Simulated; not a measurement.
# Cr2GeC: the cost of one run

Method: DFT r²SCAN, scalar-relativistic, plane waves, PAW.

**1. Starting point**

Symmetry: P6_3/mmc, No. 194, hexagonal system. Conventional cell: a = 2.980 Å, b = 2.980 Å, c = 12.219 Å, α = 90.00°, β = 90.00°, γ = 120.00°. Cr (site symmetry 3m) has 3 C at 2.03 Å as nearest neighbours. Ge (site symmetry -6m2) is surrounded by 6 Cr at 2.62 Å and 6 Ge at 2.98 Å. Around C (site symmetry -3m) lie 6 Cr at 2.03 Å.

As a file:

```cif
data_structure
_symmetry_space_group_name_H-M 'P 1'
_symmetry_Int_Tables_number 1
_cell_length_a 2.9800
_cell_length_b 2.9800
_cell_length_c 12.2188
_cell_angle_alpha 90.000
_cell_angle_beta 90.000
_cell_angle_gamma 120.000
_cell_volume 93.97
loop_
_atom_site_label
_atom_site_type_symbol
_atom_site_fract_x
_atom_site_fract_y
_atom_site_fract_z
_atom_site_occupancy
Cr1 Cr 0.66667 0.33333 0.58866 1
Cr2 Cr 0.33333 0.66667 0.41134 1
Cr3 Cr 0.33333 0.66667 0.08866 1
Cr4 Cr 0.66667 0.33333 0.91134 1
Ge1 Ge 0.66667 0.33333 0.25000 1
Ge2 Ge 0.33333 0.66667 0.75000 1
C1 C 0.00000 0.00000 0.50000 1
C2 C 0.00000 0.00000 0.00000 1
```

This cell comes from an earlier session at r²SCAN: 11.746 Å³/atom at -0.01 GPa, on a 14×14×4 mesh.

**2. Antiferromagnetic, in the cell as typed**

The input, input.yaml:

```yaml
crystal:
  lattice:
    - [2.9799849639, 0.0, 0.0]
    - [-1.489992482, 2.5807426817, 0.0]
    - [0.0, 0.0, 12.2188377069]
  atoms:
    - { symbol: Cr, position: [0.6666666667, 0.3333333333, 0.5886556465], spin: 2.0 }
    - { symbol: Cr, position: [0.3333333333, 0.6666666667, 0.4113443535], spin: -2.0 }
    - { symbol: Cr, position: [0.3333333333, 0.6666666667, 0.0886556465], spin: 2.0 }
    - { symbol: Cr, position: [0.6666666667, 0.3333333333, 0.9113443535], spin: -2.0 }
    - { symbol: Ge, position: [0.6666666667, 0.3333333333, 0.25] }
    - { symbol: Ge, position: [0.3333333333, 0.6666666667, 0.75] }
    - { symbol: C, position: [0.0, 0.0, 0.5] }
    - { symbol: C, position: [0.0, 0.0, 0.0] }
basis:
  ecutwfc: 500
  ecutrho_ratio: 4
kpoints:
  mp_grid: { grid: [14, 14, 4] }
hamiltonian:
  xc: r2scan
scf:
  occupations: { method: gaussian, width: 0.05 }
  lower_state_search: "off"
output:
  forces: true
  stress: true
  eigenvalues: true
  populations: true
magnetization:
  spin_polarized: true
```

The run is started by

```bash
$ dft run input.yaml --threads 4 --pin off --max-ram 10240MiB --backend cpu --events-out ev --progress --plain --runs-dir out
```

Q: Estimate wall time and peak memory on 4 threads of Intel Xeon Platinum 8488C (Sapphire Rapids), shared host.

About 65 s, with a peak of 1.2 GiB.
